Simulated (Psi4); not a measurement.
# GaH2OF (SMILES [OH][GaH][F]): wB97M-V/cc-pVDZ

What is the vertical singlet–triplet gap of GaH2OF at wB97M-V/cc-pVDZ? The job is set up through a Python script.

The results are computed with Psi4 1.11.

4 further runs of the same task are left out: 3 that didn't finish, 1 set aside as unsound or not needed.

### Step 1. The structure to begin with

GaH2OF: 5 atoms, total charge 0, spin state singlet. SMILES: `[OH][GaH][F]`. The shape is that of a PBE0-D4/def2-TZVP optimisation. This is one conformer, not always the lowest.

Bond lengths: O1–Ga2 1.771 Å, Ga2–F3 1.746 Å, O1–H4 0.959 Å, Ga2–H5 1.545 Å. Angles: O1–Ga2–F3 111.1°, O1–Ga2–H5 128.8°, F3–Ga2–H5 120.0°, Ga2–O1–H4 114.5°.

### Step 2. A single-point energy at wB97M-V/cc-pVDZ

Contents of fgah2o.py:

```python
import psi4

psi4.set_memory('2200 MB')
psi4.set_num_threads(1)
psi4.set_output_file('output.dat', False)

m = psi4.geometry("""
0 1
O     -2.13614641    -1.11248177    -0.53630427
Ga     0.72508791     0.53006818     0.02947973
F      0.82826696     3.35955510    -1.66522666
H     -2.28770245    -2.68473391     0.35375673
H      2.96498029    -0.23168042     1.74024879
units bohr
symmetry c1
""")

psi4.set_options({
    'basis': 'cc-pVDZ',
    'puream': True,
    'e_convergence': 1e-09,
    'd_convergence': 1e-08,
    'scf_type': 'pk',
    'dft_radial_points': 99,
    'dft_spherical_points': 590,
})

E, wfn = psi4.energy("WB97M-V", return_wfn=True)
print('E =', round(E, 9))
```

The run is started by

```bash
$ python fgah2o.py
```

output.dat:

```text
[...]
  Running in c1 symmetry.
[...]
  Nuclear repulsion =  198.339104522088945
[...]
  Multiplicity = 1
[...]
  Nalpha       = 25
  Nbeta        = 25
[...]
    Number of basis functions: 65
[...]
   @RKS iter   1: -2100.45608044588607   -3.81128e+00   1.52504e-02 ADIIS/DIIS
[...]
   @RKS iter  12: -2101.00247182240264    2.72848e-12   2.81930e-09 DIIS
[...]
    Orbital Energies [Eh]
    ---------------------
    Doubly Occupied:
       1A   -373.202889     2A    -46.258461     3A    -40.901633
       4A    -40.897279     5A    -40.896871     6A    -24.865768
       7A    -19.348566     8A     -5.722060     9A     -3.975942
      10A     -3.967238    11A     -3.965981    12A     -1.256198
      13A     -1.118995    14A     -0.993970    15A     -0.993750
      16A     -0.992002    17A     -0.986703    18A     -0.978288
      19A     -0.616926    20A     -0.547197    21A     -0.489705
      22A     -0.485238    23A     -0.476926    24A     -0.424604
      25A     -0.421397
[...]
  @RKS Final Energy: -2101.00247182240264
   => Energetics <=
    Nuclear Repulsion Energy =            198.3391045220889453
    One-Electron Energy =               -3323.2263431179776489
    Two-Electron Energy =                1097.8585856350766790
    DFT Exchange-Correlation Energy =     -74.1828354550180649
    Empirical Dispersion Energy =           0.0000000000000000
    VV10 Nonlocal Energy =                  0.2090165934276265
    Total Energy =                      -2101.0024718224026401
[...]
 Multipole Moments:
 ------------------------------------------------------------------------------------
     Multipole            Electronic (a.u.)      Nuclear  (a.u.)        Total (a.u.)
 ------------------------------------------------------------------------------------
 L = 1.  Multiply by 2.5417464519 to convert [e a0] to [Debye]
 Dipole X            :          2.0297061           -1.6910212            0.3386849
 Dipole Y            :          1.7267357           -2.7318160           -1.0050803
 Dipole Z            :          0.0534762            0.7562426            0.8097187
 Magnitude           :                                                    1.3343681
[...]
```

On the terminal:

```text
E = -2101.002471822
```

It took 95 s on 1 thread of AMD EPYC 7R43 (Zen 3), shared host; peak memory 1.6 GiB.

### Step 3. The triplet at the same level

Contents of run.py:

```python
import psi4

psi4.set_memory(2200000000)
psi4.set_num_threads(1)
psi4.core.set_output_file('psi4.out', False)

geom = psi4.geometry("""
0 3
O     -1.130400    -0.588700    -0.283800
Ga     0.383700     0.280500     0.015600
F      0.438300     1.777800    -0.881200
H     -1.210600    -1.420700     0.187200
H      1.569000    -0.122600     0.920900
symmetry c1
no_reorient
no_com
""")

psi4.set_options({
    'basis': 'cc-pVDZ',
    'reference': 'uks',
    'puream': True,
    'e_convergence': 1e-09,
    'd_convergence': 1e-08,
    'scf_type': 'pk',
    'dft_radial_points': 99,
    'dft_spherical_points': 590,
    'maxiter': 100,
})

result, w = psi4.energy("wb97m-v", return_wfn=True)
print(f'total energy {result:.8f} hartree = {result * 27.211386:.5f} eV')
```

The run is started by

```bash
$ python run.py
```

psi4.out:

```text
[...]
  Running in c1 symmetry.
[...]
  Nuclear repulsion =  198.339104248547613
[...]
  Multiplicity = 3
[...]
  Nalpha       = 26
  Nbeta        = 24
[...]
    Number of basis functions: 65
[...]
   @UKS iter   1: -2100.06098592689341   -3.41619e+00   1.61157e-02 DIIS/ADIIS
[...]
   @UKS iter  25: -2100.74629475851953   -2.18279e-11   8.76738e-09 DIIS
[...]
   @S^2 Observed:                2.008197780E+00
[...]
    Orbital Energies [Eh]
    ---------------------
    Alpha Occupied:
       1A   -373.181293     2A    -46.238458     3A    -40.880874
       4A    -40.878317     5A    -40.877052     6A    -24.853804
       7A    -19.574702     8A     -5.700942     9A     -3.951456
      10A     -3.948374    11A     -3.945450    12A     -1.325207
      13A     -1.243976    14A     -0.979538    15A     -0.974035
      16A     -0.973596    17A     -0.966656    18A     -0.964374
      19A     -0.770300    20A     -0.676634    21A     -0.654834
      22A     -0.532429    23A     -0.478077    24A     -0.473699
      25A     -0.433701    26A     -0.173468
    Alpha Virtual:
[...]
  @UKS Final Energy: -2100.74629475851953
   => Energetics <=
    Nuclear Repulsion Energy =            198.3391042485476135
    One-Electron Energy =               -3322.1205297582250751
    Two-Electron Energy =                1096.9303024390089831
    DFT Exchange-Correlation Energy =     -74.1033144481002779
    Empirical Dispersion Energy =           0.0000000000000000
    VV10 Nonlocal Energy =                  0.2081427602494515
    Total Energy =                      -2100.7462947585195252
[...]
 Multipole Moments:
 ------------------------------------------------------------------------------------
     Multipole            Electronic (a.u.)      Nuclear  (a.u.)        Total (a.u.)
 ------------------------------------------------------------------------------------
 L = 1.  Multiply by 2.5417464519 to convert [e a0] to [Debye]
 Dipole X            :        -14.8730256           13.5202345           -1.3527911
 Dipole Y            :        -36.7707099           34.8518410           -1.9188689
 Dipole Z            :         16.7097998          -16.2695971            0.4402027
 Magnitude           :                                                    2.3886984
[...]
```

The script printed:

```text
total energy -2100.74629476 hartree = -57164.21831 eV
```

It took 3.3 min on 1 thread of AMD EPYC 7R43 (Zen 3), shared host; peak memory 1.6 GiB.

### Step 4. What came out

At wB97M-V/cc-pVDZ:

| quantity | value |
| --- | --- |
| singlet: total energy | -2101.00247 Eh |
| singlet: dipole moment | 3.39 D |
| singlet: HOMO energy | -11.47 eV |
| singlet: LUMO energy | 0.98 eV |
| singlet: HOMO–LUMO gap | 12.44 eV |
| triplet: total energy | -2100.74629 Eh |
| triplet: dipole moment | 6.07 D |
| triplet: HOMO energy (highest over α and β) | -4.72 eV |
| triplet: ⟨S²⟩ | 2.008 |
| vertical energy of the triplet above the singlet | 6.971 eV |

What this shows: At this shape the triplet lies 6.97 eV (673 kJ/mol) above the singlet.
